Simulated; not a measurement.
# Ta3AlN4: one candidate of a structure search, part 2 of 3

Aim: relax a trial structure of Ta3AlN4 and see where it ends.

DFT PBE, scalar-relativistic, plane waves, PAW. Earlier steps stand in the parts before.

### Step 4. Rough relaxation on the coarse mesh

File input.yaml:

```yaml
crystal:
  lattice:
    - [6.31551048, 0.0, 0.0]
    - [-3.15775524, 5.46939252, 0.0]
    - [0.0, 0.0, 3.09864254]
  atoms:
    - { symbol: Ta, position: [0.0, 0.5, 0.5] }
    - { symbol: Ta, position: [0.5, 0.0, 0.5] }
    - { symbol: Ta, position: [0.5, 0.5, 0.5] }
    - { symbol: Al, position: [0.0, 0.0, 0.5] }
    - { symbol: "N", position: [0.83333333, 0.66666667, 0.0] }
    - { symbol: "N", position: [0.83333333, 0.16666667, 0.0] }
    - { symbol: "N", position: [0.33333333, 0.66666667, 0.0] }
    - { symbol: "N", position: [0.33333333, 0.16666667, 0.0] }
basis:
  ecutwfc: 420
kpoints:
  mp_grid: { grid: [3, 3, 6] }
hamiltonian:
  xc: pbe
scf:
  occupations: { method: gaussian, width: 0.1 }
  lower_state_search: "off"
output:
  forces: true
  stress: true
  eigenvalues: true
relax:
  adjacent_minimum: "off"
  f_tol: 0.04
  max_steps: 70
  cell: { stress_tol: 0.4 }
```

Launch:

```
> dft run input.yaml --threads 1 --pin off --max-ram 2560MiB --backend cpu --events-out ev --progress --plain --runs-dir out
```

The program printed:

```text
Warning: RAYON_NUM_THREADS=1 ignored (pool sized by the plan → 1); use --threads N
Engine: dft, x86_64-unknown-linux-gnu
Pseudopotentials: kind: paw
Pseudopotential: Ta, paw, valence charge 13, recommended cutoff 420 eV (normal), Ta.paw
Pseudopotential: Al, paw, valence charge 3, recommended cutoff 420 eV (normal), Al.paw
Pseudopotential: N, paw, valence charge 5, recommended cutoff 420 eV (normal), N.paw
Functional definition: PBE
  parameter kappa = 0.804
  parameter beta = 0.06672455060314922
  exchange = pbe_x(kappa = kappa, mu = beta*pi^2/3)
  correlation = pbe_c(beta = beta)
Crystal: 8 atoms, lattice volume = 107.033 Å³
Basis set: ecut = 420 eV, 2075 PW (Γ), exchange–correlation on 90×90×48 points (8 copies of the dense FFT grid, shifted against one another)
Bands: 39, of which v1, the nominal top of the filled ones, is band 31 counted from 1 (30 counted from 0)
Symmetry: 12 space group operations
Space group: P-6m2 (ITA 187), of the structure as read, at distance tolerance 4.7e-5 Å
k-points: 12 of 54 (time reversal used)
Non-local potential: Ta, projectors of the file, l = 0: 3, l = 1: 2, l = 2: 2, l = 3: 1
Non-local potential: Al, projectors of the file, l = 0: 2, l = 1: 2, l = 2: 1
Non-local potential: N, projectors of the file, l = 0: 2, l = 1: 2, l = 2: 1
PAW form: soft (Blöchl's): semilocal exchange-correlation on the pseudo side does not see the compensation charge
PAW one-centre angular grid: Ta, 590 points (default); XC on 64 Gauss nodes
PAW one-centre angular grid: Al, 110 points (default); XC on 64 Gauss nodes
PAW one-centre angular grid: N, 110 points (default); XC on 64 Gauss nodes
Initial density: superposition of atomic densities (neutral atoms: chi_scale 0, normalization atom), corrected by the library's trained network
Initial wavefunctions: pseudopotential atomic-orbital guess
Functional: x = pbe(κ = 0.804, μ = 0.2195149727645171), c = pbe(β = 0.06672455060314922)
SCF iter   1: F=—  HF=-31873.370337 eV  |F-HF|=—  |Δ(HF+E_count)|=         —  Δρ=7.13e-3  dr2=5.94e-2  ethr=1.77e-3  ⟨swp⟩=5.2  Hψ=1853  notcnv=0
preconditioner: auto → Kerker (q_TF=auto, 2.491 Å⁻¹)  [metal: Δε(μ)=0.101 eV  Ē_g=8.123 eV  σ=0.100 eV  W_gap=0.50  n_scr=32 (ndim 8)  ℏωp=22.1 eV  f_vac=0.000  D(μ)=2.50/eV (n_scr^D=14)]
SCF iter   2: F=—  HF=-31873.366207 eV  |F-HF|=—  |Δ(HF+E_count)|=   4.13e-3  Δρ=4.13e-3  dr2=2.13e-2  ethr=9.58e-5  ⟨swp⟩=1.0  Hψ=564  notcnv=0
SCF iter   3: F=—  HF=-31873.365340 eV  |F-HF|=—  |Δ(HF+E_count)|=   8.67e-4  Δρ=1.78e-3  dr2=6.43e-3  ethr=3.44e-5  ⟨swp⟩=2.0  Hψ=601  notcnv=0
SCF iter   4: F=—  HF=-31873.364195 eV  |F-HF|=—  |Δ(HF+E_count)|=   1.14e-3  Δρ=5.11e-4  dr2=4.39e-4  ethr=1.04e-5  ⟨swp⟩=2.0  Hψ=626  notcnv=0
SCF iter   5: F=—  HF=-31873.364131 eV  |F-HF|=—  |Δ(HF+E_count)|=   6.32e-5  Δρ=1.43e-4  dr2=1.85e-5  ethr=7.08e-7  ⟨swp⟩=2.0  Hψ=636  notcnv=0
SCF iter   6: F=—  HF=-31873.364156 eV  |F-HF|=—  |Δ(HF+E_count)|=   2.51e-5  Δρ=8.51e-5  dr2=1.07e-5  ethr=2.98e-8  ⟨swp⟩=2.0  Hψ=673  notcnv=0
SCF iter   7: F=—  HF=-31873.364155 eV  |F-HF|=—  |Δ(HF+E_count)|=   1.60e-6  Δρ=1.82e-5  dr2=4.87e-7  ethr=1.73e-8  ⟨swp⟩=2.0  Hψ=634  notcnv=0
SCF iter   8: F=-31873.364155 eV  HF=-31873.364155 eV  |F-HF|=2.63e-8  |Δ(HF+E_count)|=   1.98e-8  Δρ=5.00e-6  dr2=5.04e-8  ethr=1.61e-10  ⟨swp⟩=9.7  Hψ=1922  notcnv=0
SCF 1 converged in 8 iterations: F = -31873.364155 eV  dr2 = 5.04e-8
relax step   1: F+E_penalty+E_count = -31873.36415479 eV  Δ(F+E_penalty+E_count) = +0.000e0 eV  max|allowed force component| = 8.964e-1 eV/Å  Δτ_max = 0.0000 Å  P = -41.901 GPa  Ω = 107.033 Å³  (8 SCF iters, dr2 threshold 1.00e-7 eV, accepted)
Crystal: 8 atoms, lattice volume = 94.191 Å³
Basis set: ecut = 420 eV, 1815 PW (Γ), exchange–correlation on 90×90×48 points (8 copies of the dense FFT grid, shifted against one another)
Initial density: handed on by an earlier stage of this run
Initial wavefunctions: those handed on with the density
iter 1 solved again at ethr=3.93e-4 eV; its pass at ethr=3.10e-3 eV (dr2=2.44e-1 eV) is discarded
SCF iter   1: F=—  HF=-31876.308403 eV  |F-HF|=—  |Δ(HF+E_count)|=         —  Δρ=1.37e-2  dr2=2.43e-1  ethr=3.93e-4  ⟨swp⟩=1.1  Hψ=2707  notcnv=0
preconditioner: auto → Kerker (q_TF=auto, 2.545 Å⁻¹)  [metal: Δε(μ)=0.085 eV  Ē_g=9.119 eV  σ=0.100 eV  W_gap=0.44  n_scr=32 (ndim 8)  ℏωp=23.6 eV  f_vac=0.000  D(μ)=2.42/eV (n_scr^D=14)]
SCF iter   2: F=—  HF=-31876.263089 eV  |F-HF|=—  |Δ(HF+E_count)|=   4.53e-2  Δρ=5.25e-3  dr2=6.78e-2  ethr=3.92e-4  ⟨swp⟩=2.0  Hψ=737  notcnv=0
SCF iter   3: F=—  HF=-31876.251534 eV  |F-HF|=—  |Δ(HF+E_count)|=   1.16e-2  Δρ=2.54e-3  dr2=1.64e-2  ethr=1.09e-4  ⟨swp⟩=2.0  Hψ=521  notcnv=0
SCF iter   4: F=—  HF=-31876.247917 eV  |F-HF|=—  |Δ(HF+E_count)|=   3.62e-3  Δρ=6.52e-4  dr2=5.25e-4  ethr=2.64e-5  ⟨swp⟩=2.0  Hψ=644  notcnv=0
SCF iter   5: F=—  HF=-31876.247909 eV  |F-HF|=—  |Δ(HF+E_count)|=   8.93e-6  Δρ=2.20e-4  dr2=5.06e-5  ethr=8.47e-7  ⟨swp⟩=2.0  Hψ=691  notcnv=0
SCF iter   6: F=—  HF=-31876.247905 eV  |F-HF|=—  |Δ(HF+E_count)|=   3.22e-6  Δρ=1.01e-4  dr2=9.01e-6  ethr=8.17e-8  ⟨swp⟩=2.0  Hψ=676  notcnv=0
SCF iter   7: F=-31876.247904 eV  HF=-31876.247905 eV  |F-HF|=3.49e-7  |Δ(HF+E_count)|=   6.92e-7  Δρ=2.30e-5  dr2=6.54e-7  ethr=1.29e-9  ⟨swp⟩=5.8  Hψ=2182  notcnv=0
SCF 2 converged in 7 iterations: F = -31876.247904 eV  dr2 = 6.54e-7
relax step   2: F+E_penalty+E_count = -31876.24790427 eV  Δ(F+E_penalty+E_count) = -2.884e0 eV  max|allowed force component| = 2.092e-1 eV/Å  Δτ_max = 0.0302 Å  P = -23.686 GPa  Ω = 94.191 Å³  energy of the carried Pulay correction = +3.176e-2 eV  (7 SCF iters, dr2 threshold 8.00e-7 eV, accepted)
Crystal: 8 atoms, lattice volume = 81.624 Å³
Basis set: ecut = 420 eV, 1605 PW (Γ), exchange–correlation on 90×90×48 points (8 copies of the dense FFT grid, shifted against one another)
iter 1 solved again at ethr=4.95e-4 eV; its pass at ethr=3.10e-3 eV (dr2=3.07e-1 eV) is discarded
SCF iter   1: F=—  HF=-31876.908551 eV  |F-HF|=—  |Δ(HF+E_count)|=         —  Δρ=1.82e-2  dr2=3.06e-1  ethr=4.95e-4  ⟨swp⟩=1.3  Hψ=2820  notcnv=0
preconditioner: auto → Kerker (q_TF=auto, 2.606 Å⁻¹)  [metal: Δε(μ)=0.006 eV  Ē_g=10.247 eV  σ=0.100 eV  W_gap=0.03  n_scr=32 (ndim 8)  ℏωp=25.3 eV  f_vac=0.000  D(μ)=2.53/eV (n_scr^D=14)]
SCF iter   2: F=—  HF=-31876.843698 eV  |F-HF|=—  |Δ(HF+E_count)|=   6.49e-2  Δρ=6.59e-3  dr2=7.30e-2  ethr=4.93e-4  ⟨swp⟩=2.0  Hψ=749  notcnv=0
SCF iter   3: F=—  HF=-31876.829158 eV  |F-HF|=—  |Δ(HF+E_count)|=   1.45e-2  Δρ=2.99e-3  dr2=1.71e-2  ethr=1.18e-4  ⟨swp⟩=2.1  Hψ=532  notcnv=0
SCF iter   4: F=—  HF=-31876.824971 eV  |F-HF|=—  |Δ(HF+E_count)|=   4.19e-3  Δρ=6.60e-4  dr2=4.80e-4  ethr=2.76e-5  ⟨swp⟩=2.0  Hψ=644  notcnv=0
SCF iter   5: F=—  HF=-31876.824937 eV  |F-HF|=—  |Δ(HF+E_count)|=   3.39e-5  Δρ=1.37e-4  dr2=1.45e-5  ethr=7.73e-7  ⟨swp⟩=2.0  Hψ=663  notcnv=0
SCF iter   6: F=—  HF=-31876.824938 eV  |F-HF|=—  |Δ(HF+E_count)|=   4.37e-7  Δρ=5.62e-5  dr2=2.34e-6  ethr=2.33e-8  ⟨swp⟩=2.0  Hψ=679  notcnv=0
SCF iter   7: F=-31876.824937 eV  HF=-31876.824937 eV  |F-HF|=1.43e-7  |Δ(HF+E_count)|=   3.66e-7  Δρ=1.50e-5  dr2=2.18e-7  ethr=1.29e-9  ⟨swp⟩=8.3  Hψ=2006  notcnv=0
the search or the solves at the SCF's close seem to have found levels that the self-consistency loop had missed (the run counts 1). By its estimate they hold under 1e-12 electrons; where the run keeps them, the occupations were computed again with them
SCF 3 converged in 7 iterations: F = -31876.824937 eV  dr2 = 2.18e-7
relax step   3: F+E_penalty+E_count = -31876.82493714 eV  Δ(F+E_penalty+E_count) = -5.770e-1 eV  max|allowed force component| = 6.182e-1 eV/Å  Δτ_max = 0.0094 Å  P = +14.048 GPa  Ω = 81.624 Å³  energy of the carried Pulay correction = +6.705e-2 eV  (7 SCF iters, dr2 threshold 8.00e-7 eV, accepted)
[... 11 lines left out ...]
relax step   4: F+E_penalty+E_count = -31876.96926692 eV  Δ(F+E_penalty+E_count) = -1.443e-1 eV  max|allowed force component| = 2.718e-1 eV/Å  Δτ_max = 0.0195 Å  P = -1.083 GPa  Ω = 85.645 Å³  energy of the carried Pulay correction = +5.525e-2 eV  (6 SCF iters, dr2 threshold 8.00e-7 eV, accepted)
[... 13 lines left out ...]
relax step   5: F+E_penalty+E_count = -31877.00264102 eV  Δ(F+E_penalty+E_count) = -3.337e-2 eV  max|allowed force component| = 6.950e-2 eV/Å  Δτ_max = 0.0123 Å  P = -2.045 GPa  Ω = 85.564 Å³  energy of the carried Pulay correction = +5.549e-2 eV  (6 SCF iters, dr2 threshold 8.00e-7 eV, accepted)
[... 11 lines left out ...]
relax step   6: F+E_penalty+E_count = -31877.00509621 eV  Δ(F+E_penalty+E_count) = -2.455e-3 eV  max|allowed force component| = 3.705e-1 eV/Å  Δτ_max = 0.0150 Å  P = -0.712 GPa  Ω = 85.108 Å³  energy of the carried Pulay correction = +5.680e-2 eV  (6 SCF iters, dr2 threshold 8.00e-7 eV, accepted)
[... 12 lines left out ...]
relax step   7: F+E_penalty+E_count = -31877.01229765 eV  Δ(F+E_penalty+E_count) = -7.201e-3 eV  max|allowed force component| = 6.759e-3 eV/Å  Δτ_max = 0.0098 Å  P = -0.045 GPa  Ω = 84.963 Å³  energy of the carried Pulay correction = +5.722e-2 eV  (6 SCF iters, dr2 threshold 8.00e-7 eV, accepted)
[... 12 lines left out ...]
relax step   8: F+E_penalty+E_count = -31876.99337095 eV  Δ(F+E_penalty+E_count) = +1.893e-2 eV  max|allowed force component| = 6.891e-3 eV/Å  Δτ_max = 0.0000 Å  P = -0.497 GPa  Ω = 84.963 Å³  stress off target by 5.45e-1 GPa  SCF on the basis re-selected at this cell (its energy is not comparable with the rows above)  (6 SCF iters)
[... 13 lines left out ...]
relax step   9: F+E_penalty+E_count = -31876.99405242 eV  Δ(F+E_penalty+E_count) = -6.815e-4 eV  max|allowed force component| = 9.879e-4 eV/Å  Δτ_max = 0.0015 Å  P = +0.005 GPa  Ω = 84.810 Å³  energy of the carried Pulay correction = +4.358e-4 eV  (6 SCF iters, dr2 threshold 7.44e-7 eV, accepted)
iter 1 solved again at ethr=3.65e-8 eV; its pass at ethr=3.10e-3 eV (dr2=2.26e-5 eV) is discarded
SCF iter   1: F=—  HF=-31876.993638 eV  |F-HF|=—  |Δ(HF+E_count)|=         —  Δρ=8.47e-6  dr2=9.78e-9  ethr=3.65e-8  ⟨swp⟩=3.8  Hψ=3197  notcnv=0
preconditioner: auto → Resta (q_TF=auto, 2.589 Å⁻¹)  ε∞=7.3  [insulator: Δε(μ)=0.163 eV  Ē_g=9.902 eV  σ=0.100 eV  W_gap=0.72  n_scr=32 (ndim 8)  ℏωp=24.9 eV  f_vac=0.000  D(μ)=1.47/eV (n_scr^D=6)  ε∞_Penn≈7.3]
SCF iter   2: F=—  HF=-31876.993690 eV  |F-HF|=—  |Δ(HF+E_count)|=   5.14e-5  Δρ=4.43e-6  dr2=1.82e-9  ethr=1.58e-11  ⟨swp⟩=2.9  Hψ=960  notcnv=0
iter 3 did not close the SCF: its close was put off for the readings that it lacked (scf_convergence_deferred on its scf_iter line)
SCF iter   3: F=-31876.993690 eV  HF=-31876.993690 eV  |F-HF|=5.13e-10  |Δ(HF+E_count)|=   8.64e-9  Δρ=1.05e-6  dr2=1.23e-10  ethr=2.94e-12  ⟨swp⟩=2.0  Hψ=682  notcnv=0
iter 4 did not close the SCF: its close was put off for the readings that it lacked (scf_convergence_deferred on its scf_iter line)
SCF iter   4: F=-31876.993690 eV  HF=-31876.993690 eV  |F-HF|=1.82e-11  |Δ(HF+E_count)|=  5.13e-10  Δρ=8.14e-8  dr2=3.15e-12  ethr=1.00e-12  ⟨swp⟩=1.5  Hψ=568  notcnv=0
iter 5 did not close the SCF: its close was put off for the readings that it lacked (scf_convergence_deferred on its scf_iter line)
SCF iter   5: F=-31876.993690 eV  HF=-31876.993690 eV  |F-HF|=1.09e-11  |Δ(HF+E_count)|=  1.46e-11  Δρ=2.24e-8  dr2=4.13e-13  ethr=1.00e-12  ⟨swp⟩=1.0  Hψ=468  notcnv=0
iter 6 did not close the SCF: its close was put off for the readings that it lacked (scf_convergence_deferred on its scf_iter line)
SCF iter   6: F=-31876.993690 eV  HF=-31876.993690 eV  |F-HF|=0.00e0  |Δ(HF+E_count)|=  7.28e-12  Δρ=4.78e-9  dr2=1.95e-14  ethr=1.00e-12  ⟨swp⟩=1.0  Hψ=468  notcnv=0
SCF iter   7: F=-31876.993690 eV  HF=-31876.993690 eV  |F-HF|=1.09e-11  |Δ(HF+E_count)|=  3.64e-12  Δρ=1.70e-9  dr2=2.41e-15  ethr=1.00e-12  ⟨swp⟩=1.2  Hψ=1018  notcnv=0
SCF 10 converged in 7 iterations: F = -31876.993690 eV  dr2 = 2.41e-15
relax step  10: F+E_penalty+E_count = -31876.99368977 eV  Δ(F+E_penalty+E_count) = +3.626e-4 eV  max|allowed force component| = 9.457e-4 eV/Å  Δτ_max = 0.0000 Å  P = -0.002 GPa  Ω = 84.810 Å³  stress off target by 4.85e-3 GPa  SCF on the basis re-selected at this cell (its energy is not comparable with the rows above)  (7 SCF iters)
basis re-selected at this cell: Δ(F+E_penalty+E_count) = +3.626e-4 eV, ΔP = -0.006 GPa vs the last step (what re-selecting the basis moved, of the pressure what is left beyond the Pulay correction that the steps carried, after the strain that the cell walked since its last selection, with what the two solves' SCF thresholds leave and, on support functions, any second-order correction that the steps lacked; it is no measure of the basis error at this ecutwfc). This SCF's stress stands 4.85e-3 GPa from its target on what of the cell is left free (relax.cell.stress_tol is 4.00e-1 GPa) and its largest allowed force component is 9.46e-4 eV/Å (relax.f_tol is 4.00e-2 eV/Å): within both
SCF converged after 7 iterations
Free energy (F): -31876.993690 eV
Harris-Foulkes:  -31876.993690 eV  (|F-HF|=1.09e-11)
Internal energy: -31876.986327 eV  (E = F + TS)
E sigma→0 (E₀):  -31876.990008 eV
Entropy (-TS):   -0.007363 eV (-0.920 meV/atom)
Fermi energy:    17.713811 eV
--- Per-component energies (eV) ---
  E_band       = -197.834051
  E_kinetic    = 1654.578614
  E_local      = -2567.995562  (includes V_loc(G=0)·N_el)
  E_nonlocal   = 233.548320
  E_hartree    = 927.968696
  E_xc         = -940.661732
  E_vxc        = -953.910353  (∫ρ·V_xc dr)
  E_paw        = -26166.621764  (= ΣΔE_a)
  E_vpaw       = -419.993181  (= ΣTr[D̂ρ^β])
  E_aug_tail   = 0.000720  (compensation charges beyond the density's cutoff)
  E_ewald      = -5017.803619
  E_smearing   = -0.007363  (= −TS)
  E_closure    = 0.000000  (closes the sum)
  Σ components = -31876.993690   (vs F -31876.993690, Δ=0.00e0)
--- Forces (eV/Å), atoms counted from 1 ---
  atom   1  Ta    -0.00044812    -0.00025872     0.00000000
  atom   2  Ta     0.00000000     0.00051744     0.00000000
  atom   3  Ta     0.00044812    -0.00025872     0.00000000
  atom   4  Al     0.00000000     0.00000000     0.00000000
  atom   5  N     -0.00000000    -0.00094570     0.00000000
  atom   6  N     -0.00081900     0.00047285     0.00000000
  atom   7  N      0.00000000     0.00000000     0.00000000
  atom   8  N      0.00081900     0.00047285     0.00000000
  max |Σ_I F_I| component: 2.27e-16 eV/Å
--- Stress (GPa, compression-positive) ---
       -0.004853       0.000000       0.000000
        0.000000      -0.004853       0.000000
        0.000000       0.000000       0.004699
  P = ⅓ Tr σ = -0.0017 GPa (-0.017 kbar)
--- Band table (eV; the first three rows and the last of 12) ---
  k-point 0: bands = ["-50.5786", "-50.5204", "-50.5204", "-17.7184", "-17.4662", "-17.4662", "-16.9890", "-16.7740", "-16.7740", "-16.7723", "-16.6660", "-16.6660", "0.2069", "2.3905", "2.5603", "2.5603", "9.2987", "9.5594", "9.5594", "12.9948", "13.6058", "13.6058", "13.8119", "13.8119", "13.9417", "14.3600", "14.3600", "15.1005", "15.1165", "15.6177", "15.6177", "17.5409", "19.3406", "21.0956", "21.5852", "21.5852", "21.6104", "21.6104", "22.5099"]
  k-point 1: bands = ["-50.5636", "-50.5059", "-50.5059", "-17.6717", "-17.4262", "-17.4262", "-17.0410", "-16.9611", "-16.9069", "-16.9069", "-16.7491", "-16.7491", "0.7165", "2.3776", "2.6506", "2.6506", "9.2109", "10.0291", "10.0291", "12.1505", "12.8048", "12.8048", "12.8885", "13.9132", "13.9132", "14.2065", "14.2065", "14.2169", "16.0318", "16.5243", "16.5243", "18.2104", "19.9358", "20.2314", "20.2314", "21.5327", "21.5578", "21.5578", "21.9281"]
  k-point 2: bands = ["-50.5336", "-50.4769", "-50.4769", "-17.5766", "-17.5460", "-17.3658", "-17.3658", "-17.3434", "-17.3434", "-16.9048", "-16.6989", "-16.6989", "1.9075", "2.2674", "2.7686", "2.7686", "9.3514", "9.7699", "10.6826", "10.6826", "11.9809", "12.2846", "12.2846", "12.8918", "13.3951", "13.3951", "14.5584", "14.5584", "17.2417", "17.2417", "17.2779", "19.3512", "19.3512", "19.5064", "20.5628", "21.5295", "21.5295", "22.6554", "22.8892"]
  k-point 11: bands = ["-50.4940", "-50.4869", "-50.4623", "-17.6923", "-17.6767", "-17.5831", "-17.2362", "-17.2216", "-17.2169", "-16.9838", "-16.9732", "-16.7648", "2.2080", "2.3609", "2.9301", "3.1012", "9.8666", "10.0981", "10.1488", "10.2825", "11.1595", "11.6578", "12.4121", "12.5964", "13.0300", "14.2082", "14.2769", "14.7580", "15.7251", "16.2224", "17.4222", "18.0983", "20.7626", "21.3559", "21.3642", "21.5114", "22.1488", "23.0031", "23.0262"]
--- Relaxed structure (8 steps of the walk, 8 accepted, 2 SCFs on fresh bases) ---
  F+E_penalty+E_count = -31876.99368977 eV   max|allowed force component| = 9.457e-4 eV/Å   (the final SCF, on the basis selected at the relaxed cell)
  cell:  # Å, volume = 84.8095 Å³
    - [5.874835075120777, 1.024713820340669e-33, 0.0]
    - [-2.9374175375603886, 5.087756418098455, 0.0]
    - [0.0, 0.0, 2.837413647351032]
  atoms:
    - { symbol: Ta, position: [-0.0034658427892568233, 0.49826707860537167, 0.5] }
    - { symbol: Ta, position: [0.5017329213946284, 0.003465842789256814, 0.5] }
    - { symbol: Ta, position: [0.5017329213946284, 0.49826707860537167, 0.5] }
    - { symbol: Al, position: [-1.8678928859257344e-17, -1.760909873898513e-17, 0.5] }
    - { symbol: N, position: [0.8352636060372776, 0.6705272120745548, 0.0] }
    - { symbol: N, position: [0.8352636060372775, 0.16473639396272266, 0.0] }
    - { symbol: N, position: [0.3333333333333333, 0.6666666666666666, 0.0] }
    - { symbol: N, position: [0.3294727879254453, 0.16473639396272266, 0.0] }
```

Wall time 1.7 min (1 thread of Intel Xeon at 2.50GHz (Skylake/Cascade Lake), shared host); peak memory 0.39 GiB.

Step by step:

| step | E - E(step 1) (eV/cell) | largest force component (eV/Å) | pressure (GPa) | volume (Å³) |
| --- | --- | --- | --- | --- |
| 1 | 0.0000 | 0.8964 | -41.90 | 107.03 |
| 2 | -2.8837 | 0.2092 | -23.69 | 94.19 |
| 3 | -3.4608 | 0.6182 | 14.05 | 81.62 |
| 4 | -3.6051 | 0.2718 | -1.08 | 85.64 |
| 5 | -3.6385 | 0.0695 | -2.05 | 85.56 |
| 6 | -3.6409 | 0.3705 | -0.71 | 85.11 |
| 7 | -3.6481 | 0.0068 | -0.04 | 84.96 |
| 8 | -3.6292 | 0.0069 | -0.50 | 84.96 |
| 9 | -3.6299 | 0.0010 | 0.00 | 84.81 |
| 10 | -3.6295 | 0.0009 | 0.00 | 84.81 |

Step 1 is the start. Steps 8, 10 each repeat the geometry before them on a plane-wave basis chosen anew, so the energy can jump there without any move.

|  | before | after | change |
| --- | --- | --- | --- |
| a (Å) | 6.316 | 5.875 | -7.0 % |
| b (Å) | 6.316 | 5.875 | -7.0 % |
| c (Å) | 3.099 | 2.837 | -8.4 % |
| volume (Å³/atom) | 13.38 | 10.60 | -20.8 % |
| shortest distance (Å) | 2.393 | 2.196 | -8.2 % |
| space group (0.01 Å) | P-6m2 | P-6m2 | same |

Forces and stress were held to the start's 12 operations: a distortion of lower symmetry was not tested.

### Step 5. Spin check on a coarse mesh

File input.yaml:

```yaml
crystal:
  lattice:
    - [5.8748350751, 0.0, 0.0]
    - [-2.9374175376, 5.0877564181, 0.0]
    - [0.0, 0.0, 2.8374136474]
  atoms:
    - { symbol: Ta, position: [0.9965341572, 0.4982670786, 0.5], spin: 1.0 }
    - { symbol: Ta, position: [0.5017329214, 0.0034658428, 0.5], spin: 1.0 }
    - { symbol: Ta, position: [0.5017329214, 0.4982670786, 0.5], spin: 1.0 }
    - { symbol: Al, position: [0.0, 0.0, 0.5] }
    - { symbol: "N", position: [0.835263606, 0.6705272121, 0.0] }
    - { symbol: "N", position: [0.835263606, 0.164736394, 0.0] }
    - { symbol: "N", position: [0.3333333333, 0.6666666667, 0.0] }
    - { symbol: "N", position: [0.3294727879, 0.164736394, 0.0] }
basis:
  ecutwfc: 420
kpoints:
  mp_grid: { grid: [3, 3, 6] }
hamiltonian:
  xc: pbe
scf:
  occupations: { method: gaussian, width: 0.1 }
  lower_state_search: "off"
output:
  forces: true
  stress: true
  eigenvalues: true
  populations: true
magnetization:
  spin_polarized: true
```

Launch:

```
> dft run input.yaml --threads 1 --pin off --max-ram 2560MiB --backend cpu --events-out ev --progress --plain --runs-dir out
```

The program printed (excerpt; [...] marks lines left out):

```text
[...]
SCF converged after 15 iterations
Magnetization: 0.0000 μB (31.0000 up, 31.0000 down)
Absolute magnetization: 0.0000 μB (∫|ρ↑−ρ↓|, with the PAW one-centre terms)
Spin contamination: 0.0000 ħ² per cell (⟨S²⟩ above its minimum at these occupations)
[...]
Free energy (F): -31876.993690 eV
[...]
E sigma→0 (E₀):  -31876.990008 eV
Entropy (-TS):   -0.007363 eV (-0.920 meV/atom)
Fermi energy:    17.713811 eV
[...]
  P = ⅓ Tr σ = -0.0017 GPa (-0.017 kbar)
--- Band table (eV; the first three rows and the last of 24) ---
[...]
--- Löwdin populations: 8 sites ---
  site symbol       q [e]    m [muB]
     0     Ta     12.1443     0.0000
     1     Ta     12.1443     0.0000
     2     Ta     12.1443     0.0000
     3     Al      2.3443     0.0000
     4      N      5.7305     0.0000
     5      N      5.7305     0.0000
     6      N      5.6902     0.0000
     7      N      5.7305     0.0000
  spilling = 0.005504 (of n_electrons = 62.000000)
```

It took 29 s on 1 thread of Intel Xeon at 2.50GHz (Skylake/Cascade Lake), shared host; peak memory 0.38 GiB.

Per atom:

```tsv
atom	Löwdin electrons
Ta1	12.14
Ta2	12.14
Ta3	12.14
Al4	2.34
N5	5.73
N6	5.73
N7	5.69
N8	5.73
```

The Löwdin counts miss 0.34 of the 62 electrons, which the atomic orbitals do not span, so they are no charges.

The same cell is solved with trial moments on Ta. The largest site moment that stays is 0.00 μB and the cell's total 0.00 μB. The workflow keeps spin only above 0.25 μB on a site, so the next run goes without spin.

(Part 2 of 3 ends here.)
